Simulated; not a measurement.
## C₂H₇BN₂, SMILES NC1(N)BC1: vertical energies of changing the electron count

Program: an electronic-structure code through its Python package.

The script, `ip_c2h7bn2.py`:
```python
"""Removing and adding an electron on C2H7BN2 at fixed geometry."""

from dataclasses import dataclass

import dft


@dataclass(frozen=True)
class RunConfig:
    basis: str = "def2-SVPD"
    functional: str = "r2scan0"


opts = RunConfig()


def total_energy(molecule, charge=0, unpaired=0):
    calc = (
        molecule.calculation()
        .basis(gaussian=opts.basis)
        .functional(opts.functional)
    )
    if charge:
        calc = calc.charge(charge)
    if unpaired:
        calc = calc.spin("collinear", total=unpaired)
    report = calc.run(threads=1, backend="cpu").report
    if report["published_state_doubts"]:
        print("  doubts:", report["published_state_doubts"])
    return report["free_energy_ev"]

geometry = (
    dft.Crystal.molecule()
    .atom("N", (-1.123, 0.8172, 0.4077))
    .atom("C", (-0.0393, -0.0375, 0.1645))
    .atom("N", (0.4994, -0.6754, 1.3305))
    .atom("B", (1.075, 0.3569, -1.0078))
    .atom("C", (-0.0825, -0.8761, -1.0641))
    .atom("H", (-0.8372, 1.6603, 1.0019))
    .atom("H", (-1.4569, 1.3005, -0.499))
    .atom("H", (0.906, 0.0927, 1.9811))
    .atom("H", (-0.2385, -1.1607, 1.8787))
    .atom("H", (1.8724, 0.9984, -1.4443))
    .atom("H", (-0.918, -0.6733, -1.7441))
    .atom("H", (0.4196, -1.8582, -0.9712))
)

# delta-SCF style differences, no relaxation
parent = total_energy(geometry, 0, 0)
cation = total_energy(geometry, 1, 1)
print(f"E(N)   = {parent:.5f} eV")
print(f"E(N-1) = {cation:.5f} eV  (1 unpaired)")
print(f"vertical ionisation energy {cation - parent:.3f} eV")
anion = total_energy(geometry, -1, 1)
print(f"E(N+1) = {anion:.5f} eV  (1 unpaired)")
print(f"vertical electron affinity {parent - anion:.3f} eV" + ("" if anion < parent else " (unbound in this basis)"))
print(f"fundamental gap IP - EA = {cation + anion - 2 * parent:.3f} eV")
```

`python ip_c2h7bn2.py` gives:
```text
E(N)   = -5833.45960 eV
E(N-1) = -5825.74772 eV  (1 unpaired)
vertical ionisation energy 7.712 eV
E(N+1) = -5833.28067 eV  (1 unpaired)
vertical electron affinity -0.179 eV (unbound in this basis)
fundamental gap IP - EA = 7.891 eV
```

At this unrelaxed geometry removing an electron costs 7.71 eV and an added one is unbound in this basis (by 0.18 eV).

Notes:
- Total energies depend on the basis set; only differences at equal settings carry meaning.
- The geometry is a force-field or estimated start, not a minimum of this method, and the basis set is short of its limit. All parts are taken at fixed geometry, without zero-point energy. At an unrelaxed start these energies can be a whole eV from those at the minimum, and a small affinity can change sign.
- A negative electron affinity means that the anion is unbound here; its size hangs on the basis and tends to about zero as the basis grows, and so does its part in any gap built on it.
- Run time: 42 s on 1 thread of Arm Neoverse V2, on a shared host, peak memory 0.52 GiB.
